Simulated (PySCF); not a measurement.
**C8H8O ((vinyloxy)benzene): levels of theory compared**

We compute a comparison of 6 runs (BLYP/def2-SVP, PBE/def2-SVP, SVWN5/def2-SVP, TPSS/def2-SVP, r2SCAN/def2-SVP, revPBE/def2-SVP) of C8H8O ((vinyloxy)benzene). Input form: a Python script.

The calculation is run with PySCF 2.14.0.

### 1 The system as given

C8H8O has 17 atoms, charge 0, and is taken as a singlet. As SMILES, `C=COc1ccccc1`. Geometry: relaxed at PBE0-D4/def2-TZVP. This is one conformer, not always the lowest.

Some bond lengths: C1–C2 1.323 Å, C2–O3 1.359 Å, O3–C4 1.365 Å, C4–C5 1.389 Å, C5–C6 1.383 Å, C6–C7 1.389 Å, C7–C8 1.385 Å, C4–C9 1.388 Å, C8–C9 1.388 Å, C1–H10 1.082 Å, C1–H11 1.081 Å, C2–H12 1.087 Å, C5–H13 1.083 Å, C6–H14 1.084 Å, C7–H15 1.083 Å, C8–H16 1.084 Å. Some angles: C1–C2–O3 121.8°, C2–O3–C4 118.4°, O3–C4–C5 116.6°, O3–C4–C9 122.8°, C5–C4–C9 120.5°, C4–C5–C6 119.6°, C5–C6–C7 120.5°, C6–C7–C8 119.4°, C7–C8–C9 120.7°, C4–C9–C8 119.2°.

### 2 A single-point energy at BLYP/def2-SVP (run 1)

run.py

```python
# (vinyloxy)benzene
from pyscf import gto, dft

mol = gto.M(
    atom='''
C    3.003140  -1.760460  -0.473810
C    2.060330  -0.993280   0.048020
O    1.354210  -0.111880  -0.707110
C    0.105010   0.245720  -0.289410
C   -0.355490   1.489970  -0.699980
C   -1.624140   1.902500  -0.334620
C   -2.435760   1.084610   0.441040
C   -1.969230  -0.157670   0.838120
C   -0.701880  -0.588970   0.472040
H    3.211190  -1.756920  -1.536110
H    3.594080  -2.393530   0.172620
H    1.826850  -0.978340   1.109470
H    0.294070   2.116320  -1.299200
H   -1.980490   2.874880  -0.654710
H   -3.427570   1.412650   0.727570
H   -2.599520  -0.810550   1.431060
H   -0.354780  -1.575060   0.755010
''',
    max_memory=1860,
    verbose=3,
    spin=0,
    basis='def2-svp',
    charge=0,
)

mf = dft.RKS(mol, xc='blyp')
mf.grids.level = 5
mf.conv_tol = 1e-10
mf.kernel()
if not mf.converged:
    mf = mf.newton().run(mf.mo_coeff, mf.mo_occ)

etot = mf.e_tot
print('E = %.10f Eh' % etot)
```

On the command line:

```console
$ OMP_NUM_THREADS=1 python run.py
```

The log of the run:

```text
converged SCF energy = -384.415540364254
E = -384.4155403643 Eh
```

It took 90 s on 1 thread of Intel Xeon at 2.70GHz, shared host; peak memory 1.3 GiB.

### 3 A single-point energy at PBE/def2-SVP (run 2)

job.py

```python
from pyscf import gto, dft

mol = gto.M(
    atom='''
C      3.003140    -1.760460    -0.473810
C      2.060330    -0.993280     0.048020
O      1.354210    -0.111880    -0.707110
C      0.105010     0.245720    -0.289410
C     -0.355490     1.489970    -0.699980
C     -1.624140     1.902500    -0.334620
C     -2.435760     1.084610     0.441040
C     -1.969230    -0.157670     0.838120
C     -0.701880    -0.588970     0.472040
H      3.211190    -1.756920    -1.536110
H      3.594080    -2.393530     0.172620
H      1.826850    -0.978340     1.109470
H      0.294070     2.116320    -1.299200
H     -1.980490     2.874880    -0.654710
H     -3.427570     1.412650     0.727570
H     -2.599520    -0.810550     1.431060
H     -0.354780    -1.575060     0.755010
''',
    charge=0,
    verbose=4,
    max_memory=1860,
    basis='def2-svp',
    spin=0,
)

calc0 = dft.RKS(mol, xc='pbe')
calc0.conv_tol = 1e-10
calc0.grids.level = 5
calc0.kernel()
if not calc0.converged:
    calc0 = calc0.newton().run(calc0.mo_coeff, calc0.mo_occ)

e_tot = calc0.e_tot
print('Final energy', e_tot)
```

On the command line:

```console
$ OMP_NUM_THREADS=1 python job.py
```

The log of the run:

```text
PySCF version 2.14.0

[... 94 lines left out ...]
converged SCF energy = -384.093578308972
Final energy -384.0935783089716
```

Run time: 1.7 min. Hardware: 1 thread of Intel Xeon at 2.70GHz, shared host; peak memory 1.3 GiB.

### 4 A single-point energy at SVWN5/def2-SVP (run 3)

job.py

```python
from pyscf import gto, dft

mol = gto.Mole()
mol.atom = [
    ('C', (3.003140, -1.760460, -0.473810)),
    ('C', (2.060330, -0.993280, 0.048020)),
    ('O', (1.354210, -0.111880, -0.707110)),
    ('C', (0.105010, 0.245720, -0.289410)),
    ('C', (-0.355490, 1.489970, -0.699980)),
    ('C', (-1.624140, 1.902500, -0.334620)),
    ('C', (-2.435760, 1.084610, 0.441040)),
    ('C', (-1.969230, -0.157670, 0.838120)),
    ('C', (-0.701880, -0.588970, 0.472040)),
    ('H', (3.211190, -1.756920, -1.536110)),
    ('H', (3.594080, -2.393530, 0.172620)),
    ('H', (1.826850, -0.978340, 1.109470)),
    ('H', (0.294070, 2.116320, -1.299200)),
    ('H', (-1.980490, 2.874880, -0.654710)),
    ('H', (-3.427570, 1.412650, 0.727570)),
    ('H', (-2.599520, -0.810550, 1.431060)),
    ('H', (-0.354780, -1.575060, 0.755010)),
]
mol.basis = 'def2-svp'
mol.max_memory = 1860
mol.verbose = 4
mol.build()

myscf = dft.RKS(mol, xc='svwn')
myscf.conv_tol = 1e-10
myscf.grids.level = 5
myscf.kernel()
if not myscf.converged:
    myscf = myscf.newton().run(myscf.mo_coeff, myscf.mo_occ)

e_tot = myscf.e_tot
print('E = %.10f Eh' % e_tot)
```

On the command line:

```console
$ OMP_NUM_THREADS=1 python job.py
```

The log of the run:

```text
PySCF version 2.14.0

[... 93 lines left out ...]
converged SCF energy = -381.198899371024
E = -381.1988993710 Eh
```

Run time: 52 s. Hardware: 1 thread of Intel Xeon at 2.70GHz, shared host; peak memory 1.1 GiB.

Runs 4 to 5 aren't shown in full; the table further down has their settings and results.

### 5 A single-point energy at revPBE/def2-SVP (run 6)

input.py

```python
from pyscf import gto, dft

mol = gto.Mole()
mol.atom = '''
C      5.675112    -3.326787    -0.895371
C      3.893459    -1.877027     0.090745
O      2.559086    -0.211423    -1.336244
C      0.198440     0.464344    -0.546906
C     -0.671779     2.815635    -1.322770
C     -3.069180     3.595204    -0.632340
C     -4.602919     2.049616     0.833445
C     -3.721305    -0.297953     1.583817
C     -1.326361    -1.112992     0.892026
H      6.068270    -3.320098    -2.902827
H      6.791827    -4.523116     0.326205
H      3.452246    -1.848795     2.096594
H      0.555712     3.999265    -2.455132
H     -3.742584     5.432736    -1.237223
H     -6.477169     2.669522     1.374908
H     -4.912381    -1.531718     2.704311
H     -0.670437    -2.976432     1.426762
'''
mol.verbose = 4
mol.charge = 0
mol.basis = 'def2-svp'
mol.max_memory = 1860
mol.unit = 'bohr'
mol.spin = 0
mol.build()

myscf = dft.RKS(mol, xc='revpbe')
myscf.conv_tol = 1e-10
myscf.grids.level = 5
myscf.kernel()
if not myscf.converged:
    myscf = myscf.newton().run(myscf.mo_coeff, myscf.mo_occ)

e_final = myscf.e_tot
print(f'total energy: {e_final:.8f} hartree')
```

On the command line:

```console
$ OMP_NUM_THREADS=1 python input.py
```

The log of the run:

```text
PySCF version 2.14.0

[... 93 lines left out ...]
converged SCF energy = -384.468944028227
total energy: -384.46894403 hartree
```

It took 96 s on 1 thread of Intel Xeon at 2.70GHz, shared host; peak memory 1.3 GiB.

### 6 The series

```tsv
run	level	energy (Eh)	dipole moment (D)	HOMO energy (eV)	LUMO energy (eV)	wall time
1	BLYP/def2-SVP	-384.415540	0.92	-5.14	-0.92	90 s
2	PBE/def2-SVP	-384.093578	0.92	-5.35	-1.13	1.7 min
3	SVWN5/def2-SVP	-381.198899	0.94	-5.53	-1.35	52 s
4	TPSS/def2-SVP	-384.649550	0.96	-5.34	-0.96	2.8 min
5	r2SCAN/def2-SVP	-384.349089	1.00	-5.59	-1.02	2.4 min
6	revPBE/def2-SVP	-384.468944	0.92	-5.30	-1.06	96 s
```

### 7 Summary of results

| quantity | value |
| --- | --- |
| run 6: total energy | -384.46894 Eh |
| run 6: dipole moment | 0.92 D |
| run 6: HOMO energy | -5.30 eV |
| run 6: LUMO energy | -1.06 eV |
| run 6: HOMO–LUMO gap | 4.24 eV |

**Reading.** The dipole moment (its size) runs from 0.92 D (BLYP/def2-SVP) to 1.00 D (r2SCAN/def2-SVP). The HOMO–LUMO gap runs from 4.18 eV (SVWN5/def2-SVP) to 4.57 eV (r2SCAN/def2-SVP). Totals of different functionals can't be ranked against each other. All runs together took 11 min, the longest 2.8 min.
